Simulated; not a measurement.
# K2SiSb3: a trial structure relaxed, part 2 of 3

Aim: relax a trial structure of K2SiSb3 and see where it ends.

DFT PBE, scalar-relativistic, plane waves, PAW. The steps go on from the part before.

## (3) A loose first relaxation

Input file input.yaml:

```yaml
crystal:
  lattice:
    - [4.88983425, 0.0, 0.0]
    - [-2.44491712, 4.23472068, 0.0]
    - [0.0, 0.0, 8.97028853]
  atoms:
    - { symbol: K, position: [0.0, 0.0, 0.76992906] }
    - { symbol: K, position: [0.0, 0.0, 0.23007094] }
    - { symbol: Si, position: [0.0, 0.0, 0.0] }
    - { symbol: Sb, position: [0.33333333, 0.66666667, 0.5] }
    - { symbol: Sb, position: [0.66666667, 0.33333333, 0.5] }
    - { symbol: Sb, position: [0.0, 0.0, 0.5] }
basis:
  ecutwfc: 420
kpoints:
  mp_grid: { grid: [6, 6, 2] }
hamiltonian:
  xc: pbe
scf:
  occupations: { method: gaussian, width: 0.1 }
  lower_state_search: "off"
output:
  forces: true
  stress: true
  eigenvalues: true
relax:
  adjacent_minimum: "off"
  f_tol: 0.04
  max_steps: 70
  cell: { stress_tol: 0.4 }
```

Launch:

```bash
$ dft run input.yaml --threads 1 --pin off --max-ram 2048MiB --backend cpu --events-out ev --progress --plain --runs-dir out
```

Standard output:

```text
Warning: RAYON_NUM_THREADS=1 ignored (pool sized by the plan → 1); use --threads N
Engine: dft, x86_64-unknown-linux-gnu
Pseudopotentials: kind: paw
Pseudopotential: K, paw, valence charge 9, recommended cutoff 420 eV (normal), K.paw
Pseudopotential: Si, paw, valence charge 4, recommended cutoff 420 eV (normal), Si.paw
Pseudopotential: Sb, paw, valence charge 15, recommended cutoff 420 eV (normal), Sb.paw
Functional definition: PBE
  parameter kappa = 0.804
  parameter beta = 0.06672455060314922
  exchange = pbe_x(kappa = kappa, mu = beta*pi^2/3)
  correlation = pbe_c(beta = beta)
Crystal: 6 atoms, lattice volume = 185.749 Å³
Basis set: ecut = 420 eV, 3623 PW (Γ), exchange–correlation on 72×72×120 points (8 copies of the dense FFT grid, shifted against one another)
Bands: 41, of which v1, the nominal top of the filled ones, is band 34 counted from 1 (33 counted from 0)
Symmetry: 24 space group operations
Space group: P6/mmm (ITA 191), of the structure as read, at distance tolerance 5.7e-5 Å
k-points: 14 of 72
Non-local potential: K, projectors of the file, l = 0: 3, l = 1: 2, l = 2: 2
Non-local potential: Si, projectors of the file, l = 0: 2, l = 1: 2, l = 2: 2
Non-local potential: Sb, projectors of the file, l = 0: 2, l = 1: 2, l = 2: 2, l = 3: 2
PAW form: soft (Blöchl's): semilocal exchange-correlation on the pseudo side does not see the compensation charge
PAW one-centre angular grid: K, 110 points (default); XC on 64 Gauss nodes
PAW one-centre angular grid: Si, 110 points (default); XC on 64 Gauss nodes
PAW one-centre angular grid: Sb, 590 points (default); XC on 64 Gauss nodes
Initial density: superposition of atomic densities (neutral atoms: chi_scale 0, normalization atom), corrected by the library's trained network
Initial wavefunctions: pseudopotential atomic-orbital guess
Functional: x = pbe(κ = 0.804, μ = 0.2195149727645171), c = pbe(β = 0.06672455060314922)
SCF iter   1: F=—  HF=-23150.460439 eV  |F-HF|=—  |Δ(HF+E_count)|=         —  Δρ=1.38e-2  dr2=1.37e0  ethr=1.77e-3  ⟨swp⟩=10.5  Hψ=2897  notcnv=0  defer=2
preconditioner: auto → LDOS  [metal: Δε(μ)=0.026 eV  Ē_g=11.200 eV  σ=0.100 eV  W_gap=0.14  n_scr=36 (ndim 8)  ℏωp=15.7 eV  f_vac=0.183  D(μ)=6.86/eV (n_scr^D=54)  β→1.0]
SCF iter   2: F=—  HF=-23150.380438 eV  |F-HF|=—  |Δ(HF+E_count)|=   8.00e-2  Δρ=7.87e-3  dr2=2.73e-1  ethr=1.77e-3  ⟨swp⟩=3.2  Hψ=1005  notcnv=0  defer=23
SCF iter   3: F=—  HF=-23150.363561 eV  |F-HF|=—  |Δ(HF+E_count)|=   1.69e-2  Δρ=5.30e-3  dr2=6.84e-2  ethr=4.07e-4  ⟨swp⟩=2.3  Hψ=878  notcnv=0  defer=23
SCF iter   4: F=—  HF=-23150.342057 eV  |F-HF|=—  |Δ(HF+E_count)|=   2.15e-2  Δρ=1.02e-3  dr2=3.61e-3  ethr=1.02e-4  ⟨swp⟩=2.0  Hψ=1038  notcnv=0  defer=23
SCF iter   5: F=—  HF=-23150.342145 eV  |F-HF|=—  |Δ(HF+E_count)|=   8.79e-5  Δρ=3.24e-4  dr2=4.87e-4  ethr=5.39e-6  ⟨swp⟩=2.0  Hψ=774  notcnv=0  defer=23
SCF iter   6: F=—  HF=-23150.342193 eV  |F-HF|=—  |Δ(HF+E_count)|=   4.88e-5  Δρ=1.21e-4  dr2=3.43e-5  ethr=7.27e-7  ⟨swp⟩=2.4  Hψ=821  notcnv=0  defer=23
SCF iter   7: F=—  HF=-23150.342105 eV  |F-HF|=—  |Δ(HF+E_count)|=   8.89e-5  Δρ=3.78e-5  dr2=3.19e-6  ethr=5.12e-8  ⟨swp⟩=2.0  Hψ=995  notcnv=0  defer=23
SCF iter   8: F=—  HF=-23150.342105 eV  |F-HF|=—  |Δ(HF+E_count)|=   5.44e-8  Δρ=9.07e-6  dr2=2.16e-7  ethr=4.76e-9  ⟨swp⟩=2.0  Hψ=948  notcnv=0  defer=23
SCF iter   9: F=-23150.342105 eV  HF=-23150.342105 eV  |F-HF|=1.23e-9  |Δ(HF+E_count)|=   3.60e-9  Δρ=2.24e-6  dr2=1.94e-8  ethr=1.49e-10  ⟨swp⟩=11.9  Hψ=2652  notcnv=0
SCF 1 converged in 9 iterations: F = -23150.342105 eV  dr2 = 1.94e-8
relax step   1: F+E_penalty+E_count = -23150.34210451 eV  Δ(F+E_penalty+E_count) = +0.000e0 eV  max|allowed force component| = 8.604e-1 eV/Å  Δτ_max = 0.0000 Å  P = +27.538 GPa  Ω = 185.749 Å³  (9 SCF iters, dr2 threshold 1.00e-7 eV, accepted)
Crystal: 6 atoms, lattice volume = 202.524 Å³
Basis set: ecut = 420 eV, 3937 PW (Γ), exchange–correlation on 72×72×120 points (8 copies of the dense FFT grid, shifted against one another)
Initial density: handed on by an earlier stage of this run
Initial wavefunctions: those handed on with the density
SCF iter   1: F=—  HF=-23153.646709 eV  |F-HF|=—  |Δ(HF+E_count)|=         —  Δρ=1.42e-2  dr2=4.41e0  ethr=3.10e-3  ⟨swp⟩=9.8  Hψ=2546  notcnv=0
preconditioner: auto → LDOS  [metal: Δε(μ)=0.065 eV  Ē_g=11.014 eV  σ=0.100 eV  W_gap=0.36  n_scr=36 (ndim 8)  ℏωp=15.0 eV  f_vac=0.221  D(μ)=5.60/eV (n_scr^D=36)  β→1.0]
SCF iter   2: F=—  HF=-23153.434393 eV  |F-HF|=—  |Δ(HF+E_count)|=   2.12e-1  Δρ=4.30e-3  dr2=2.89e-1  ethr=3.10e-3  ⟨swp⟩=2.9  Hψ=780  notcnv=0  defer=19
SCF iter   3: F=—  HF=-23153.406936 eV  |F-HF|=—  |Δ(HF+E_count)|=   2.75e-2  Δρ=2.26e-3  dr2=4.35e-2  ethr=4.32e-4  ⟨swp⟩=2.2  Hψ=735  notcnv=0  defer=17
SCF iter   4: F=—  HF=-23153.404251 eV  |F-HF|=—  |Δ(HF+E_count)|=   2.69e-3  Δρ=9.95e-4  dr2=4.22e-3  ethr=6.49e-5  ⟨swp⟩=1.9  Hψ=686  notcnv=0  defer=15
SCF iter   5: F=—  HF=-23153.403952 eV  |F-HF|=—  |Δ(HF+E_count)|=   2.99e-4  Δρ=5.16e-4  dr2=1.47e-3  ethr=6.30e-6  ⟨swp⟩=2.0  Hψ=779  notcnv=0  defer=15
SCF iter   6: F=—  HF=-23153.403849 eV  |F-HF|=—  |Δ(HF+E_count)|=   1.03e-4  Δρ=1.46e-4  dr2=8.00e-5  ethr=2.19e-6  ⟨swp⟩=2.0  Hψ=755  notcnv=0  defer=15
SCF iter   7: F=—  HF=-23153.403804 eV  |F-HF|=—  |Δ(HF+E_count)|=   4.47e-5  Δρ=5.00e-5  dr2=2.12e-5  ethr=1.19e-7  ⟨swp⟩=2.0  Hψ=788  notcnv=0  defer=15
SCF iter   8: F=-23153.403801 eV  HF=-23153.403802 eV  |F-HF|=1.25e-7  |Δ(HF+E_count)|=   2.53e-6  Δρ=1.25e-5  dr2=3.03e-7  ethr=8.96e-10  ⟨swp⟩=10.9  Hψ=3169  notcnv=0
SCF 2 converged in 8 iterations: F = -23153.403801 eV  dr2 = 3.03e-7
relax step   2: F+E_penalty+E_count = -23153.40380149 eV  Δ(F+E_penalty+E_count) = -3.062e0 eV  max|allowed force component| = 7.876e-1 eV/Å  Δτ_max = 0.0010 Å  P = +19.213 GPa  Ω = 202.524 Å³  energy of the carried Pulay correction = -2.606e-3 eV  (8 SCF iters, dr2 threshold 6.00e-7 eV, accepted)
Crystal: 6 atoms, lattice volume = 218.936 Å³
Basis set: ecut = 420 eV, 4299 PW (Γ), exchange–correlation on 72×72×120 points (8 copies of the dense FFT grid, shifted against one another)
SCF iter   1: F=—  HF=-23155.887741 eV  |F-HF|=—  |Δ(HF+E_count)|=         —  Δρ=1.47e-2  dr2=5.73e0  ethr=3.10e-3  ⟨swp⟩=9.6  Hψ=2518  notcnv=0
preconditioner: auto → LDOS  [insulator: Δε(μ)=0.119 eV  Ē_g=10.757 eV  σ=0.100 eV  W_gap=0.57  n_scr=36 (ndim 8)  ℏωp=14.4 eV  f_vac=0.236  D(μ)=3.77/eV (n_scr^D=22)  ε∞_Penn≈2.8  β→1.0]
SCF iter   2: F=—  HF=-23155.744943 eV  |F-HF|=—  |Δ(HF+E_count)|=   1.43e-1  Δρ=1.03e-2  dr2=3.20e0  ethr=3.10e-3  ⟨swp⟩=3.0  Hψ=819  notcnv=0  defer=19
SCF iter   3: F=—  HF=-23155.596287 eV  |F-HF|=—  |Δ(HF+E_count)|=   1.49e-1  Δρ=1.77e-3  dr2=1.70e-2  ethr=3.10e-3  ⟨swp⟩=2.0  Hψ=708  notcnv=0  defer=4
SCF iter   4: F=—  HF=-23155.590740 eV  |F-HF|=—  |Δ(HF+E_count)|=   5.55e-3  Δρ=1.07e-3  dr2=3.69e-3  ethr=2.54e-5  ⟨swp⟩=2.0  Hψ=816  notcnv=0  defer=22
SCF iter   5: F=—  HF=-23155.590408 eV  |F-HF|=—  |Δ(HF+E_count)|=   3.32e-4  Δρ=5.36e-4  dr2=2.75e-3  ethr=5.51e-6  ⟨swp⟩=2.0  Hψ=782  notcnv=0  defer=22
SCF iter   6: F=—  HF=-23155.590218 eV  |F-HF|=—  |Δ(HF+E_count)|=   1.89e-4  Δρ=2.10e-4  dr2=1.79e-4  ethr=4.11e-6  ⟨swp⟩=2.0  Hψ=678  notcnv=0  defer=22
SCF iter   7: F=—  HF=-23155.590228 eV  |F-HF|=—  |Δ(HF+E_count)|=   9.95e-6  Δρ=3.81e-5  dr2=6.38e-6  ethr=2.67e-7  ⟨swp⟩=2.0  Hψ=805  notcnv=0  defer=22
SCF iter   8: F=-23155.590230 eV  HF=-23155.590230 eV  |F-HF|=2.29e-7  |Δ(HF+E_count)|=   1.39e-6  Δρ=9.87e-6  dr2=3.37e-7  ethr=8.96e-10  ⟨swp⟩=10.3  Hψ=2959  notcnv=0
SCF 3 converged in 8 iterations: F = -23155.590230 eV  dr2 = 3.37e-7
relax step   3: F+E_penalty+E_count = -23155.59022951 eV  Δ(F+E_penalty+E_count) = -2.186e0 eV  max|allowed force component| = 4.663e-1 eV/Å  Δτ_max = 0.0141 Å  P = +13.397 GPa  Ω = 218.936 Å³  energy of the carried Pulay correction = -4.948e-3 eV  (8 SCF iters, dr2 threshold 6.00e-7 eV, accepted)
[... from here on, the SCF cycles and remarks between the steps are left out ...]
relax step   4: F+E_penalty+E_count = -23157.15587900 eV  Δ(F+E_penalty+E_count) = -1.566e0 eV  max|allowed force component| = 3.452e-1 eV/Å  Δτ_max = 0.0148 Å  P = +8.957 GPa  Ω = 236.254 Å³  energy of the carried Pulay correction = -7.224e-3 eV  (9 SCF iters, dr2 threshold 6.00e-7 eV, accepted)
relax step   5: F+E_penalty+E_count = -23158.25625860 eV  Δ(F+E_penalty+E_count) = -1.100e0 eV  max|allowed force component| = 4.909e-1 eV/Å  Δτ_max = 0.0194 Å  P = +5.789 GPa  Ω = 253.993 Å³  energy of the carried Pulay correction = -9.373e-3 eV  (9 SCF iters, dr2 threshold 6.00e-7 eV, accepted)
relax step   6: F+E_penalty+E_count = -23158.99662901 eV  Δ(F+E_penalty+E_count) = -7.404e-1 eV  max|allowed force component| = 6.399e-2 eV/Å  Δτ_max = 0.0606 Å  P = +3.823 GPa  Ω = 267.067 Å³  energy of the carried Pulay correction = -1.085e-2 eV  (9 SCF iters, dr2 threshold 6.00e-7 eV, accepted)
relax step   7: F+E_penalty+E_count = -23159.35425662 eV  Δ(F+E_penalty+E_count) = -3.576e-1 eV  max|allowed force component| = 2.284e-1 eV/Å  Δτ_max = 0.0360 Å  P = +1.158 GPa  Ω = 282.100 Å³  energy of the carried Pulay correction = -1.245e-2 eV  (9 SCF iters, dr2 threshold 6.00e-7 eV, accepted)
relax step   8: F+E_penalty+E_count = -23159.38634917 eV  Δ(F+E_penalty+E_count) = -3.209e-2 eV  max|allowed force component| = 1.036e-1 eV/Å  Δτ_max = 0.0076 Å  P = +0.011 GPa  Ω = 288.755 Å³  energy of the carried Pulay correction = -1.313e-2 eV  (6 SCF iters, dr2 threshold 6.00e-7 eV, accepted)
relax step   9: F+E_penalty+E_count = -23159.38782311 eV  Δ(F+E_penalty+E_count) = -1.474e-3 eV  max|allowed force component| = 2.017e-2 eV/Å  Δτ_max = 0.0077 Å  P = +0.004 GPa  Ω = 289.017 Å³  energy of the carried Pulay correction = -1.316e-2 eV  (5 SCF iters, dr2 threshold 6.00e-7 eV, accepted)
relax step  10: F+E_penalty+E_count = -23160.00224481 eV  Δ(F+E_penalty+E_count) = -6.144e-1 eV  max|allowed force component| = 3.023e-2 eV/Å  Δτ_max = 0.0000 Å  P = +2.717 GPa  Ω = 289.017 Å³  stress off target by 6.26e0 GPa  SCF on the basis re-selected at this cell (its energy is not comparable with the rows above)  (8 SCF iters)
relax step  11: F+E_penalty+E_count = -23160.35669524 eV  Δ(F+E_penalty+E_count) = -3.545e-1 eV  max|allowed force component| = 3.419e-2 eV/Å  Δτ_max = 0.0064 Å  P = +1.699 GPa  Ω = 302.736 Å³  energy of the carried Pulay correction = -1.162e-3 eV  (7 SCF iters, dr2 threshold 6.00e-7 eV, accepted)
relax step  12: F+E_penalty+E_count = -23160.56373538 eV  Δ(F+E_penalty+E_count) = -2.070e-1 eV  max|allowed force component| = 1.450e-2 eV/Å  Δτ_max = 0.0038 Å  P = +0.936 GPa  Ω = 316.614 Å³  energy of the carried Pulay correction = -2.660e-3 eV  (8 SCF iters, dr2 threshold 6.00e-7 eV, accepted)
relax step  13: F+E_penalty+E_count = -23160.65617251 eV  Δ(F+E_penalty+E_count) = -9.244e-2 eV  max|allowed force component| = 7.117e-3 eV/Å  Δτ_max = 0.0041 Å  P = +0.279 GPa  Ω = 331.699 Å³  energy of the carried Pulay correction = -4.717e-3 eV  (8 SCF iters, dr2 threshold 6.00e-7 eV, accepted)
relax step  14: F+E_penalty+E_count = -23160.66544743 eV  Δ(F+E_penalty+E_count) = -9.275e-3 eV  max|allowed force component| = 5.138e-3 eV/Å  Δτ_max = 0.0018 Å  P = -0.007 GPa  Ω = 339.348 Å³  energy of the carried Pulay correction = -5.913e-3 eV  (7 SCF iters, dr2 threshold 6.00e-7 eV, accepted)
Basis set: ecut = 420 eV, 6639 PW (Γ), exchange–correlation on 80×80×180 points (8 copies of the dense FFT grid, shifted against one another)
iter 1 solved again at ethr=5.55e-7 eV; its pass at ethr=3.10e-3 eV (dr2=3.72e-4 eV) is discarded
SCF iter   1: F=—  HF=-23160.676082 eV  |F-HF|=—  |Δ(HF+E_count)|=         —  Δρ=1.28e-4  dr2=1.35e-5  ethr=5.55e-7  ⟨swp⟩=3.1  Hψ=4014  notcnv=0
preconditioner: auto → LDOS  [metal: Δε(μ)=0.014 eV  Ē_g=5.720 eV  σ=0.100 eV  W_gap=0.08  n_scr=50 (ndim 8)  ℏωp=9.0 eV  f_vac=0.333  D(μ)=12.64/eV (n_scr^D=94)  β→1.0]
SCF iter   2: F=—  HF=-23160.676211 eV  |F-HF|=—  |Δ(HF+E_count)|=   1.29e-4  Δρ=2.39e-5  dr2=5.76e-6  ethr=2.01e-8  ⟨swp⟩=2.0  Hψ=1032  notcnv=0
SCF iter   3: F=—  HF=-23160.676290 eV  |F-HF|=—  |Δ(HF+E_count)|=   7.84e-5  Δρ=7.76e-6  dr2=1.51e-6  ethr=8.59e-9  ⟨swp⟩=2.6  Hψ=1064  notcnv=0
SCF iter   4: F=—  HF=-23160.676290 eV  |F-HF|=—  |Δ(HF+E_count)|=   5.85e-8  Δρ=3.68e-6  dr2=3.46e-7  ethr=2.26e-9  ⟨swp⟩=1.0  Hψ=574  notcnv=0
SCF iter   5: F=—  HF=-23160.676290 eV  |F-HF|=—  |Δ(HF+E_count)|=   6.51e-9  Δρ=1.14e-6  dr2=2.19e-8  ethr=5.17e-10  ⟨swp⟩=1.0  Hψ=574  notcnv=0
SCF iter   6: F=-23160.676290 eV  HF=-23160.676290 eV  |F-HF|=2.33e-10  |Δ(HF+E_count)|=   1.88e-9  Δρ=4.50e-7  dr2=1.65e-9  ethr=5.73e-12  ⟨swp⟩=5.8  Hψ=2629  notcnv=0
SCF 15 converged in 6 iterations: F = -23160.676290 eV  dr2 = 1.65e-9
relax step  15: F+E_penalty+E_count = -23160.67628972 eV  Δ(F+E_penalty+E_count) = -1.084e-2 eV  max|allowed force component| = 5.665e-3 eV/Å  Δτ_max = 0.0000 Å  P = +0.033 GPa  Ω = 339.348 Å³  stress off target by 9.57e-2 GPa  SCF on the basis re-selected at this cell (its energy is not comparable with the rows above)  (6 SCF iters)
basis re-selected at this cell: Δ(F+E_penalty+E_count) = -1.084e-2 eV, ΔP = +0.040 GPa vs the last step (what re-selecting the basis moved, of the pressure what is left beyond the Pulay correction that the steps carried, after the strain that the cell walked since its last selection, with what the two solves' SCF thresholds leave and, on support functions, any second-order correction that the steps lacked; it is no measure of the basis error at this ecutwfc). The dense FFT grid was sized anew with the basis: this SCF ran on 40×40×90 points, the steps before it on 36×36×80, so part of this shift can come from that change (see relax.cell in the input reference). This SCF's stress stands 9.57e-2 GPa from its target on what of the cell is left free (relax.cell.stress_tol is 4.00e-1 GPa) and its largest allowed force component is 5.67e-3 eV/Å (relax.f_tol is 4.00e-2 eV/Å): within both
SCF converged after 6 iterations
Free energy (F): -23160.676290 eV
Harris-Foulkes:  -23160.676290 eV  (|F-HF|=2.33e-10)
Internal energy: -23160.613094 eV  (E = F + TS)
E sigma→0 (E₀):  -23160.644692 eV
Entropy (-TS):   -0.063195 eV (-10.533 meV/atom)
Fermi energy:    2.564831 eV
--- Per-component energies (eV) ---
  E_band       = -1097.484899
  E_kinetic    = 1161.087448
  E_local      = -15021.423733  (includes V_loc(G=0)·N_el)
  E_nonlocal   = 1137.340017
  E_hartree    = 6911.821519
  E_xc         = -735.094272
  E_vxc        = -657.272859  (∫ρ·V_xc dr)
  E_paw        = -15800.520030  (= ΣΔE_a)
  E_vpaw       = -1540.862300  (= ΣTr[D̂ρ^β])
  E_aug_tail   = -0.000003  (compensation charges beyond the density's cutoff)
  E_ewald      = -813.824040
  E_smearing   = -0.063195  (= −TS)
  E_closure    = -0.000000  (closes the sum)
  Σ components = -23160.676290   (vs F -23160.676290, Δ=0.00e0)
--- Forces (eV/Å), atoms counted from 1 ---
  atom   1  K      0.00000000     0.00000000     0.00566534
  atom   2  K     -0.00000000    -0.00000000    -0.00566534
  atom   3  Si     0.00000000    -0.00000000     0.00000000
  atom   4  Sb     0.00000000    -0.00000000    -0.00000000
  atom   5  Sb     0.00000000    -0.00000000     0.00000000
  atom   6  Sb    -0.00000000     0.00000000     0.00000000
  max |Σ_I F_I| component: 1.16e-18 eV/Å
--- Stress (GPa, compression-positive) ---
        0.001554       0.000000       0.000000
       -0.000000       0.001554       0.000000
        0.000000       0.000000       0.095692
  P = ⅓ Tr σ = 0.0329 GPa (0.329 kbar)
--- Band table (eV; the first three rows and the last of 14) ---
  k-point 0: bands = ["-28.7882", "-28.7879", "-26.7152", "-26.7152", "-26.6504", "-26.6504", "-26.6343", "-26.6343", "-26.5617", "-26.5489", "-26.5489", "-26.5368", "-26.5368", "-26.4934", "-26.4934", "-26.4699", "-26.4580", "-12.3137", "-12.3137", "-12.3134", "-12.3134", "-12.2272", "-12.2149", "-9.4293", "-4.3977", "-4.3217", "-3.7280", "-1.0821", "-0.7273", "-0.7273", "-0.6767", "-0.6767", "2.1491", "3.1807", "3.3019", "3.3329", "3.3329", "3.5410", "4.8307", "5.9143", "6.9799"]
  k-point 1: bands = ["-28.7882", "-28.7879", "-26.7152", "-26.7152", "-26.6504", "-26.6504", "-26.6342", "-26.6342", "-26.5617", "-26.5489", "-26.5489", "-26.5368", "-26.5368", "-26.4934", "-26.4934", "-26.4699", "-26.4580", "-12.3136", "-12.3136", "-12.3135", "-12.3135", "-12.2243", "-12.2178", "-9.4292", "-4.3959", "-4.3217", "-3.7326", "-1.0694", "-0.7273", "-0.7273", "-0.6767", "-0.6767", "2.0254", "3.1730", "3.3323", "3.3323", "3.5410", "3.8911", "4.0867", "6.8023", "6.8957"]
  k-point 2: bands = ["-28.7881", "-28.7879", "-26.7168", "-26.7047", "-26.6852", "-26.6766", "-26.6181", "-26.6060", "-26.5543", "-26.5538", "-26.5517", "-26.5303", "-26.5293", "-26.4982", "-26.4945", "-26.4693", "-26.4579", "-12.3161", "-12.3158", "-12.3143", "-12.3140", "-12.2260", "-12.2145", "-9.2397", "-5.0507", "-4.6930", "-3.6991", "-1.7403", "-0.8933", "-0.8525", "0.7106", "1.2272", "2.2146", "2.8143", "2.9061", "3.1530", "3.2712", "3.6348", "4.8974", "6.2743", "6.4804"]
  k-point 13: bands = ["-28.7879", "-28.7877", "-26.7422", "-26.7332", "-26.7332", "-26.6137", "-26.6017", "-26.6017", "-26.5523", "-26.5443", "-26.5443", "-26.5156", "-26.5010", "-26.5010", "-26.4919", "-26.4919", "-26.4760", "-12.3203", "-12.3203", "-12.3201", "-12.3201", "-12.2192", "-12.2161", "-7.2147", "-7.1512", "-7.1512", "-3.5916", "0.5085", "0.5085", "0.5185", "0.9047", "1.1437", "1.1437", "2.5314", "2.5314", "2.5332", "5.3189", "5.3189", "6.1298", "6.1298", "6.2044"]
--- Relaxed structure (13 steps of the walk, 13 accepted, 2 SCFs on fresh bases) ---
  F+E_penalty+E_count = -23160.67628972 eV   max|allowed force component| = 5.665e-3 eV/Å   (the final SCF, on the basis selected at the relaxed cell)
  cell:  # Å, volume = 339.3484 Å³
    - [5.428909179684783, -3.2049981921742873e-9, -3.301081010200721e-34]
    - [-2.7144545870667813, 4.701573266048059, 3.5003440448321694e-33]
    - [-6.055757190795225e-34, 7.065050056382083e-33, 13.295053227406756]
  atoms:
    - { symbol: K, position: [-1.2472010429823145e-35, -3.121781030471055e-35, 0.7537969382197366] }
    - { symbol: K, position: [7.63846627166911e-36, 7.300605209532868e-35, 0.2462030617802635] }
    - { symbol: Si, position: [2.4628090586256746e-35, 2.1545520053659728e-35, -3.223091190016246e-20] }
    - { symbol: Sb, position: [0.3333333333333333, 0.6666666666666665, 0.5] }
    - { symbol: Sb, position: [0.6666666666666667, 0.3333333333333333, 0.5] }
    - { symbol: Sb, position: [-8.93838554278814e-35, -3.4060279331313095e-35, 0.5] }
```

Run time: 72 s. Hardware: 1 thread of Intel Xeon 6975P-C (Granite Rapids), shared host; peak memory 0.69 GiB.

The steps of the relaxation:

```
step  energy from step 1 (eV/cell)  largest force component (eV/Å)  pressure (GPa)  volume (Å³)
   1                        0.0000                          0.8604           27.54       185.75
   2                       -3.0617                          0.7876           19.21       202.52
   3                       -5.2481                          0.4663           13.40       218.94
   4                       -6.8138                          0.3452            8.96       236.25
   5                       -7.9142                          0.4909            5.79       253.99
   6                       -8.6545                          0.0640            3.82       267.07
   7                       -9.0122                          0.2284            1.16       282.10
   8                       -9.0442                          0.1036            0.01       288.75
   9                       -9.0457                          0.0202            0.00       289.02
  10                       -9.6601                          0.0302            2.72       289.02
  11                      -10.0146                          0.0342            1.70       302.74
  12                      -10.2216                          0.0145            0.94       316.61
  13                      -10.3141                          0.0071            0.28       331.70
  14                      -10.3233                          0.0051           -0.01       339.35
  15                      -10.3342                          0.0057            0.03       339.35
```

Step 1 is the start. Steps 10, 15 each repeat the geometry before them on a plane-wave basis chosen anew, so the energy can jump there without any move.

|  | before | after | change |
| --- | --- | --- | --- |
| a (Å) | 4.890 | 5.429 | +11.0 % |
| b (Å) | 4.890 | 5.429 | +11.0 % |
| c (Å) | 8.970 | 13.295 | +48.2 % |
| volume (Å³/atom) | 30.96 | 56.56 | +82.7 % |
| shortest distance (Å) | 2.064 | 3.134 | +51.9 % |
| space group (0.01 Å) | P6/mmm | P6/mmm | same |

Forces and stress were held to the start's 24 operations: a distortion of lower symmetry was not tested.

(Part 2 of 3 ends here.)
